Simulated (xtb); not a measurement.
**C2H4SeSi (SMILES C=C1[SiH2][Se]1), step by step**

Wanted: a geometry optimisation (singlet C2H4SeSi, GFN2-xTB), then a structure relaxation (singlet CH3BClF, GFN2-xTB), then a structure relaxation (singlet C3H7BClFSeSi, GFN2-xTB) of C2H4SeSi and its partners. 

Program for the calculation: xtb 6.7.1 later snapshot.

1 further run of the same task is left out (it didn't finish).

## Step 1: Starting point

The species is C2H4SeSi (8 atoms), meant as a singlet with charge 0. As SMILES, `C=C1[SiH2][Se]1`. The shape comes from GFN2-xTB, which is rough for such elements, and wasn't checked as a minimum. The run starts from this shape.

Bond lengths: C1–C2 1.315 Å, C2–Si3 1.843 Å, C2–Se4 1.953 Å, Si3–Se4 2.305 Å, C1–H5 1.079 Å, C1–H6 1.079 Å, Si3–H7 1.452 Å, Si3–H8 1.452 Å. Some angles: C1–C2–Si3 152.2°, C1–C2–Se4 133.1°, Si3–C2–Se4 74.7°, C2–Si3–Se4 54.8°, C2–Se4–Si3 50.5°, C2–C1–H5 122.5°, C2–C1–H6 120.8°, C2–Si3–H7 118.7°, C2–Si3–H8 118.7°, Se4–Si3–H7 115.1°.

## Step 2: A structure relaxation at GFN2-xTB (run 1)

Input file xcontrol:

```
$chrg 0
$spin 0
$end
```

Input file mol.coord:

```
$coord
     -1.103203214295      2.804372466206     -0.382140416922  c
     -0.318286571171      0.449490256003     -0.492292552726  c
      1.130736523931     -2.383643841819      0.921222588494  si
     -0.303886858101     -2.079945956331     -3.180087814304  se
     -1.949743826344      3.753147261597     -1.976048813999  h
     -0.924113869464      3.886543028734      1.337699329100  h
      3.859123102666     -2.471837360055      1.196763554726  h
     -0.390606389960     -3.958125854335      2.574921920154  h
$end
```

Run with:

```
$ xtb mol.coord --gfn 2 --opt tight -I xcontrol > mol.out 2> xtb.err
```

What it wrote, shortened:

```text
* xtb version 6.7.1
[...]
          :  # basis functions                  32          :
[...]
          :  # electrons                        22          :
[...]
          :  Hamiltonian                  GFN2-xTB          :
[...]
          :  net charge                          0          :
          :  unpaired electrons                  0          :
[...]
   *** convergence criteria satisfied after 14 iterations ***
[...]
   *** GEOMETRY OPTIMIZATION CONVERGED AFTER 1 ITERATIONS ***
[...]
   *** convergence criteria satisfied after 3 iterations ***
[...]
         ::                     SUMMARY                     ::
         :::::::::::::::::::::::::::::::::::::::::::::::::::::
         :: total energy             -11.171333431940 Eh    ::
         :: gradient norm              0.000484131859 Eh/a0 ::
         :: HOMO-LUMO gap              3.289078633213 eV    ::
         ::.................................................::
         :: SCC energy               -11.309436478977 Eh    ::
         :: -> isotropic ES            0.019648810009 Eh    ::
         :: -> anisotropic ES         -0.000360082523 Eh    ::
         :: -> anisotropic XC          0.006604063988 Eh    ::
         :: -> dispersion             -0.005385040989 Eh    ::
         :: repulsion energy           0.138103047037 Eh    ::
         :: add. restraining           0.000000000000 Eh    ::
         :: total charge              -0.000000000000 e     ::
         :::::::::::::::::::::::::::::::::::::::::::::::::::::
[...]
        11        2.0000           -0.3625386              -9.8652 (HOMO)
        12                         -0.2416672              -6.5761 (LUMO)
[...]
     #   Z          covCN         q      C6AA      α(0)
     1   6          2.843    -0.086    30.158     9.000
     2   6          2.830    -0.049    29.204     8.855
     3  14          3.595     0.462    99.109    19.126
     4  34          1.847    -0.335   247.234    27.399
     5   1          0.926     0.059     2.210     2.325
     6   1          0.926     0.044     2.400     2.423
     7   1          0.921    -0.047     4.025     3.138
     8   1          0.921    -0.047     4.025     3.138
[...]
     #   Z sym  total        # sym  WBO       # sym  WBO       # sym  WBO
 ---------------------------------------------------------------------------
     1   6      3.990 --     2      1.912     5      0.960     6      0.957
                             4      0.130
     2   6      3.944 --     1      1.912     4      1.011     3      0.944
     3  14      3.706 --     4      0.987     2      0.944     8      0.860
                             7      0.860
     4  34      2.256 --     2      1.011     3      0.987     1      0.130
     5   1      0.997 --     1      0.960
     6   1      0.998 --     1      0.957
     7   1      0.998 --     3      0.860
     8   1      0.998 --     3      0.860
 ---------------------------------------------------------------------------
[...]
molecular dipole:
                 x           y           z       tot (Debye)
 q only:        0.416       0.026       1.313
   full:        0.483       0.009       1.500       4.006
molecular quadrupole (traceless):
[...]
          | TOTAL ENERGY              -11.171333431940 Eh   |
          | GRADIENT NORM               0.000484131859 Eh/α |
          | HOMO-LUMO GAP               3.289078633213 eV   |
           -------------------------------------------------
[...]
```

Standard error:

```text
normal termination of xtb
```

Wall time 0.026 s (1 thread of Arm Neoverse V2, shared host).

## Step 3: CH3BClF: a geometry optimisation at GFN2-xTB (run 2)

Input file coord:

```
$coord
     -0.183001077909      1.366555447023     -0.202521948776  c
      0.285669898260     -1.531755304838      0.304321495110  b
      2.011405589790     -2.233958635488      1.978259793564  f
     -1.311451033229     -3.919726619483     -1.183800033511  cl
     -1.649636420492      1.725395540828     -1.589864383170  h
     -0.702052152560      2.323909599020      1.543490504072  h
      1.549065196139      2.269561075676     -0.849904324550  h
$end
```

Run with:

```
$ xtb coord --gfn 2 -o tight > run.log
```

What it wrote, shortened:

```text
* xtb version 6.7.1
[...]
          :  # basis functions                  25          :
[...]
          :  # electrons                        24          :
[...]
          :  Hamiltonian                  GFN2-xTB          :
[...]
          :  net charge                          0          :
          :  unpaired electrons                  0          :
[...]
   *** convergence criteria satisfied after 13 iterations ***
[...]
   *** GEOMETRY OPTIMIZATION CONVERGED AFTER 1 ITERATIONS ***
[...]
   *** convergence criteria satisfied after 3 iterations ***
[...]
         ::                     SUMMARY                     ::
         :::::::::::::::::::::::::::::::::::::::::::::::::::::
         :: total energy             -14.262802875508 Eh    ::
         :: gradient norm              0.000711844170 Eh/a0 ::
         :: HOMO-LUMO gap              4.981534774105 eV    ::
         ::.................................................::
         :: SCC energy               -14.348633450513 Eh    ::
         :: -> isotropic ES            0.046716496810 Eh    ::
         :: -> anisotropic ES          0.000392456456 Eh    ::
         :: -> anisotropic XC         -0.000803143497 Eh    ::
         :: -> dispersion             -0.002814816104 Eh    ::
         :: repulsion energy           0.085830575005 Eh    ::
         :: add. restraining           0.000000000000 Eh    ::
         :: total charge               0.000000000000 e     ::
         :::::::::::::::::::::::::::::::::::::::::::::::::::::
[...]
        12        2.0000           -0.4313724             -11.7382 (HOMO)
        13                         -0.2483043              -6.7567 (LUMO)
[...]
     #   Z          covCN         q      C6AA      α(0)
     1   6          3.677    -0.211    24.942     7.155
     2   5          2.445     0.464    17.754     7.566
     3   9          0.741    -0.255    11.824     4.061
     4  17          0.846    -0.215   105.867    15.741
     5   1          0.925     0.064     2.154     2.295
     6   1          0.925     0.076     2.019     2.222
     7   1          0.925     0.076     2.016     2.220
[...]
          | TOTAL ENERGY              -14.262802875508 Eh   |
          | GRADIENT NORM               0.000711844170 Eh/α |
          | HOMO-LUMO GAP               4.981534774105 eV   |
           -------------------------------------------------
[...]
```

Standard error:

```text
normal termination of xtb
```

Wall time 0.026 s (1 thread of Arm Neoverse V2, shared host).

(Part 1 of 2 ends here.)
